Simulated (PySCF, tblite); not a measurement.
# C₅H₈BrO radical: geometry, infrared bands and EPR parameters

Wanted: the infrared bands and EPR parameters of C₅H₈BrO radical (`[CH2][C@H](Br)C(=C)OC`), by calculation.

Computed with tblite 0.8.0 and PySCF 2.14.0, with density-fitted response routines of our own, on a single molecule in the gas phase. Atoms count from 0, in the outputs and in this text.

**1. The molecule as given**

15 atoms, charge 0, multiplicity 2; geometry from: force field or distance geometry start.

Bonds of the start (Å): C0–C1 1.48, C1–Br2 1.95, C1–C3 1.52, C3–C4 1.36, C3–O5 1.37, O5–C6 1.43, C0–H7 1.08, C0–H8 1.09, C1–H9 1.11, C4–H10 1.08, C4–H11 1.08, C6–H12 1.08, C6–H13 1.10, C6–H14 1.09.

**2. Optimising the geometry with GFN2-xTB**

Job settings and geometry (Å):

```
{"job": {"kind": "relax", "xc": "GFN2-xTB", "basis": "xTB"}, "charge": 0, "multiplicity": 2}
C     -1.976300    -0.098200    -1.276000
C     -1.541400     0.151100     0.113600
Br    -1.919000     2.008200     0.554500
C     -0.060100    -0.103000     0.343600
C      0.348500    -0.952800     1.328100
O      0.773800     0.571300    -0.515300
C      2.184300     0.440000    -0.343700
H     -1.313000     0.103300    -2.104100
H     -3.022800    -0.306300    -1.478200
H     -2.162200    -0.439900     0.813700
H     -0.370400    -1.457500     1.960200
H      1.388400    -1.172200     1.518500
H      2.671200     1.063200    -1.080700
H      2.497500     0.790300     0.645900
H      2.497000    -0.589500    -0.502000
```

Launch:

```bash
> OMP_NUM_THREADS=1 python probes_run.py task.json out
```

One launch serves the whole session: the jobs run in the order shown.

The program printed:

```text
step      E/eV     max force
  0    -620.87726    1.943
  1    -620.97924    1.449
  2    -621.07917    0.971
  3    -621.18785    0.792
  4    -621.30207    0.797
  5    -621.37119    1.438
  6    -621.42091    0.620
  7    -621.46274    0.483
  8    -621.49730    0.502
  9    -621.52359    0.469
 10    -621.55910    0.541
 11    -621.58415    0.418
 12    -621.59936    0.349
 13    -621.61033    0.320
 14    -621.61905    0.221
 15    -621.62403    0.159
 16    -621.62764    0.177
 17    -621.63127    0.215
 18    -621.63458    0.179
 19    -621.63713    0.120
 20    -621.63903    0.112
 21    -621.64078    0.122
 22    -621.64255    0.102
 23    -621.64406    0.083
 24    -621.64534    0.084
 25    -621.64687    0.108
 26    -621.64893    0.124
 27    -621.65131    0.151
 28    -621.65359    0.126
 29    -621.65569    0.124
 30    -621.65807    0.130
 31    -621.66141    0.158
 32    -621.66501    0.141
 33    -621.66754    0.115
 34    -621.66944    0.120
 35    -621.67145    0.126
 36    -621.67341    0.126
 37    -621.67524    0.103
 38    -621.67675    0.113
 39    -621.67810    0.088
 40    -621.67937    0.136
 41    -621.68066    0.091
 42    -621.68175    0.095
 43    -621.68282    0.113
 44    -621.68422    0.110
 45    -621.68668    0.144
 46    -621.68856    0.147
 47    -621.69049    0.145
 48    -621.69214    0.210
 49    -621.69435    0.179
 50    -621.69675    0.148
 51    -621.69875    0.103
 52    -621.69981    0.090
 53    -621.70146    0.134
 54    -621.70274    0.142
 55    -621.70393    0.176
 56    -621.70504    0.086
 57    -621.70616    0.093
 58    -621.70699    0.120
 59    -621.70790    0.103
 60    -621.70877    0.074
 61    -621.70950    0.073
 62    -621.71019    0.116
 63    -621.71110    0.127
 64    -621.71236    0.126
 65    -621.71365    0.077
 66    -621.71458    0.088
 67    -621.71523    0.077
 68    -621.71587    0.069
 69    -621.71656    0.066
 70    -621.71713    0.052
 71    -621.71759    0.063
 72    -621.71813    0.072
 73    -621.71905    0.104
 74    -621.72050    0.094
 75    -621.72205    0.087
 76    -621.72379    0.105
 77    -621.72595    0.114
 78    -621.72926    0.250
 79    -621.72607    0.562
 80    -621.73326    0.258
 81    -621.73721    0.185
 82    -621.74316    0.247
 83    -621.76056    0.728
 84    -621.72616    1.391
 85    -621.78083    0.676
 86    -621.78844    0.306
 87    -621.80746    0.364
 88    -621.79982    0.493
 89    -621.81953    0.141
 90    -621.82140    0.121
 91    -621.82328    0.117
 92    -621.82417    0.088
 93    -621.82523    0.070
 94    -621.82633    0.071
 95    -621.82716    0.080
 96    -621.82796    0.071
 97    -621.82872    0.074
 98    -621.82964    0.071
 99    -621.83054    0.094
100    -621.83151    0.116
101    -621.83255    0.115
102    -621.83368    0.087
103    -621.83484    0.085
104    -621.83596    0.086
105    -621.83695    0.091
106    -621.83761    0.065
107    -621.83794    0.041
108    -621.83810    0.022
109    -621.83822    0.022
110    -621.83834    0.028
111    -621.83849    0.032
112    -621.83867    0.029
113    -621.83885    0.030
114    -621.83900    0.030
115    -621.83914    0.028
116    -621.83930    0.032
117    -621.83948    0.030
118    -621.83962    0.021
119    -621.83967    0.010
120    -621.83968    0.010
```

Hardware: 1 thread of Arm Neoverse V2, shared host.

Along the way: (not every step is listed)

```csv
step,energy from step 0 (eV),largest force (eV/Å)
0,0.0000,1.9429
1,-0.1020,1.4489
2,-0.2019,0.9714
3,-0.3106,0.7922
4,-0.4248,0.7973
5,-0.4939,1.4380
6,-0.5437,0.6196
7,-0.5855,0.4827
8,-0.6200,0.5024
18,-0.7573,0.1786
28,-0.7763,0.1262
38,-0.7995,0.1132
48,-0.8149,0.2096
58,-0.8297,0.1201
68,-0.8386,0.0694
78,-0.8520,0.2500
88,-0.9226,0.4928
98,-0.9524,0.0714
108,-0.9608,0.0221
115,-0.9619,0.0278
116,-0.9620,0.0316
117,-0.9622,0.0296
118,-0.9624,0.0209
119,-0.9624,0.0104
120,-0.9624,0.0100
```

Distances of close pairs at the start and the end, largest changes first:

```csv
bond,before (Å),after (Å),change (Å)
C1–Br2,1.946,2.905,+0.959
C0–Br2,2.791,2.075,-0.716
C1–C3,1.520,1.407,-0.113
C0–C1,1.477,1.440,-0.037
C1–H9,1.107,1.078,-0.029
O5–C6,1.427,1.406,-0.021
C3–O5,1.374,1.362,-0.012
C4–H10,1.082,1.073,-0.010
```

The next job starts from the end point, and lists it.

**3. Harmonic vibrations with GFN2-xTB**

Job settings and geometry (Å):

```
{"job": {"kind": "ir", "xc": "GFN2-xTB", "basis": "xTB"}, "charge": 0, "multiplicity": 2}
C     -1.983096     0.441357    -0.981688
C     -1.400898    -0.336076     0.081970
Br    -2.557167     2.304788    -0.272101
C     -0.017773    -0.363973     0.340122
C      0.487016    -1.066697     1.398241
O      0.742014     0.331992    -0.550483
C      2.135405     0.357819    -0.363014
H     -1.282122     0.701494    -1.767792
H     -2.923086     0.054701    -1.362136
H     -2.052457    -0.839335     0.777479
H     -0.183054    -1.589003     2.052874
H      1.534100    -1.123469     1.624157
H      2.531004     0.960742    -1.178714
H      2.400423     0.821349     0.592181
H      2.565277    -0.647699    -0.413009
```

The program printed:

```text
mode    cm-1     km/mol
  1      33.4      1.31
  2      82.1      2.26
  3     117.0      6.67
  4     204.4      7.47
  5     221.4      6.89
  6     246.1      2.11
  7     341.0      0.69
  8     393.1      4.57
  9     463.5      9.23
 10     537.5      0.25
 11     557.4      2.83
 12     592.4      8.31
 13     717.5     12.74
 14     751.7     36.87
 15     835.1      8.40
 16     898.4     20.57
 17     953.7      3.53
 18    1072.5     20.17
 19    1117.5     61.80
 20    1124.9      8.78
 21    1127.2     63.65
 22    1162.2     13.42
 23    1192.5      7.09
 24    1266.8     25.51
 25    1357.8     74.11
 26    1392.7      2.57
 27    1407.1      8.29
 28    1426.6      4.52
 29    1469.8      5.33
 30    1482.5     25.03
 31    1505.0     74.34
 32    2936.7     37.75
 33    2950.9     28.99
 34    3022.3      0.84
 35    3029.8     10.26
 36    3047.1      0.99
 37    3111.8      8.03
 38    3149.1      1.06
 39    3182.6     15.53
```

Hardware: 1 thread of Arm Neoverse V2, shared host.

Which atoms move in the most intense modes:

```csv
cm⁻¹,km/mol,atoms
752,36.9,"H10 40 %, H11 34 %, C4 24 %"
1118,61.8,"O5 34 %, C6 18 %, H9 17 %, H7 16 %"
1127,63.6,"H8 50 %, C0 12 %, H7 10 %"
1267,25.5,"H9 45 %, C3 25 %"
1358,74.1,"H10 30 %, C3 28 %, H11 16 %"
1505,74.3,"C4 34 %, C3 34 %, H11 14 %, H10 11 %"
2937,37.8,"H14 66 %, H13 26 %"
2951,29.0,"H13 68 %, H14 28 %"
```

The optimised geometry no longer has the bonds of the starting formula, so what follows describes that rearranged structure.

**4. EPR parameters: B3LYP/def2-TZVP-core+pcH-1**

Same as in step 3 but for these lines:

```diff
@@ -1,2 +1,2 @@
-{"job": {"kind": "ir", "xc": "GFN2-xTB", "basis": "xTB"}, "charge": 0, "multiplicity": 2}
+{"job": {"kind": "epr", "basis": "pcH-1"}, "charge": 0, "multiplicity": 2}
 C     -1.983096     0.441357    -0.981688
```

Method: UKS B3LYP, def2-TZVP-core on Br, pcH-1 on C H O, non-relativistic, mean-field spin-orbit, GIAO.

The program printed:

```text
UKS, coarse grid
  cycle   1  E = -2844.64131841  |g| = 1.60e+00
  cycle   2  E = -2844.59551337  |g| = 7.53e-01
  cycle   3  E = -2844.63098274  |g| = 5.72e-01
  cycle   4  E = -2844.72901837  |g| = 9.54e-02
  cycle   5  E = -2844.73104960  |g| = 3.22e-02
  cycle   6  E = -2844.73149419  |g| = 1.20e-02
  cycle   7  E = -2844.73157535  |g| = 4.19e-03
  cycle   8  E = -2844.73158741  |g| = 1.69e-03
  cycle   9  E = -2844.73159130  |g| = 9.67e-04
UKS, final grid
  cycle   1  E = -2844.73160522  |g| = 1.48e-03
  cycle   2  E = -2844.73160328  |g| = 2.48e-03
  cycle   3  E = -2844.73160634  |g| = 2.08e-04
  cycle   4  E = -2844.73160637  |g| = 8.81e-05
  cycle   5  E = -2844.73160638  |g| = 5.00e-05
  cycle   6  E = -2844.73160638  |g| = 1.77e-05
E = -2844.73160638 Eh   <S^2> = 0.7735 (exact 0.7500)
g shifts (ppm)      1          2          3
  rmc          -173       -173       -173
  gc             -8         74         56
  oz_so         -84       5584      21095
  total        -265       5485      20978
hyperfine (MHz)  atom isotope    a_iso     a_fc   dipolar eigenvalues
    0   13C      -2.93      -2.50     -5.85      1.19      4.66
    1   13C      56.21      55.99    -52.82    -52.17    104.99
    2  79Br     155.33     127.56   -150.75   -145.05    295.79
    3   13C     -44.69     -44.70    -24.03     10.26     13.78
    4   13C      41.52      41.61    -40.93    -39.35     80.28
    5   17O       4.46       4.47     -5.21     -4.06      9.27
    6   13C      -0.06      -0.05     -0.72      0.27      0.45
    7    1H      10.30      10.43     -4.15     -1.70      5.85
    8    1H      23.79      23.94     -4.40     -1.46      5.85
    9    1H     -39.21     -39.27    -21.87     -2.34     24.22
   10    1H     -31.17     -31.17    -16.16     -1.87     18.02
   11    1H     -33.07     -33.07    -20.19     -0.35     20.54
   12    1H       0.09       0.09     -0.66     -0.46      1.12
   13    1H      -0.80      -0.79     -1.51     -1.31      2.81
   14    1H      -0.77      -0.77     -1.61     -1.28      2.89
```

Run time: 3.3 min. Hardware: 1 thread of Arm Neoverse V2, shared host; peak memory 1.4 GiB.

Principal g values 2.00205, 2.00780, 2.02330; g(iso) = 2.01105, against 2.00232 for a free electron.

Hyperfine couplings, nucleus by nucleus at this fixed geometry (no averaging over rotations):

```csv
nuclei,isotope,a(iso) (MHz),"a(iso) (G, at g = 2.0023)",largest dipolar term (MHz)
Br2,79Br,155.3,55.4,295.8
C1,13C,56.2,20.1,105.0
C3,13C,-44.7,-15.9,-24.0
C4,13C,41.5,14.8,80.3
H9,1H,-39.2,-14.0,24.2
H11,1H,-33.1,-11.8,20.5
H10,1H,-31.2,-11.1,18.0
H8,1H,23.8,8.5,5.9
H7,1H,10.3,3.7,5.9
O5,17O,4.5,1.6,9.3
C0,13C,-2.9,-1.0,-5.8
H13,1H,-0.8,-0.3,2.8
H14,1H,-0.8,-0.3,2.9
H12,1H,0.1,0.0,1.1
```

Mulliken spin populations:

C0 -0.07; C1 0.64; Br2 0.17; C3 -0.20; C4 0.53; O5 -0.02; C6 0.00; H7 0.00; H8 0.01; H9 -0.03; H10 -0.02; H11 -0.02; H12 0.00; H13 0.00; H14 0.00

The fields below are evaluated on a grid from the run's orbitals.

ELF in a plane through or near 10 of the atoms.

Ten even steps from ' ' (0.00) to '@' (1.00):
```
                                                        
                                                        
                                                        
                ::::                                    
            ::@@@@@@%%..                                
            **@@@@@@@@            ::..                  
            --%%@@@@%%  ::++--  ..%%**::                
            ..--++==++++%%@@##..--@@%%**::              
            ::++==--++##==**##  ..**==..**==..          
            ::++**==--++%%##==::--%%++::##**::          
              ....    ::++::::%%==++%%++==++::          
                ::++==**%%::::%%----**::                
            ..%%@@@@%%..==**--::##@@@@%%::              
            --@@@@@@##--####--  **@@@@@@**              
              ++##++==%%@@@@%%  ..@@@@@@==              
                    ::@@@@@@@@::    ::..                
                      **@@@@##..                        
                                                        
                                                        
                                                        
```
The map spans 11.4 Å across and 10.3 Å up, centred on the molecule. Atoms in the plane (x, y in Å): C0 (2.2, 0.5), C1 (1.3, -0.6), C3 (-0.1, -0.5), C4 (-0.9, -1.6), O5 (-0.6, 0.8), C6 (-1.9, 1.0), H9 (1.7, -1.6), H10 (-0.5, -2.6), H11 (-2.0, -1.5), H12 (-2.1, 2.1).

On the surface of density 0.002 e/bohr³ the electrostatic potential runs from -1.01 V near Br2 to 1.11 V near H11.

The spin density lies nearest to C1 34 %; C4 26 %; Br2 13 %; C3 8 % (beta excess).

**5. Results**

| quantity | value |
| --- | --- |
| strongest single infrared mode (GFN2-xTB) | 1505 cm⁻¹, 74 km/mol |
| zero-point energy (GFN2-xTB) | 72.2 kcal/mol |
| g(iso) (B3LYP) | 2.01105 |
| ⟨S²⟩ | 0.774 (exact 0.75) |
| largest a(iso) | 79Br on Br2, 155.3 MHz |
| potential on the surface of density 0.002 e/bohr³, 1st and 99th percentile | -1.01 V and 1.11 V |

Relaxing lowered the energy by 0.962 eV in 120 steps; the close pair that moved most is C1–Br2, from 1.946 to 2.905 Å. The frame itself reshapes: C1···Br2 goes from 1.95 to 2.90 Å, C0···Br2 goes from 2.79 to 2.07 Å. No mode is imaginary among the 39: a minimum at this level. The strongest single mode, at 1505 cm⁻¹, is carried by C4, C3, H11, H10. Unscaled tight-binding wavenumbers are off by several per cent, some by more. Its intensities can rank the bands wrongly. The structure rearranged or came apart on optimisation; the results belong to the end geometry, not to the formula as drawn. The largest spin populations lie on C1 (0.64 e), C4 (0.53 e). The isotropic g lies 8.7 ppt above the free-electron value. The hyperfine terms hold no scalar relativity, which the heavier nuclei need.
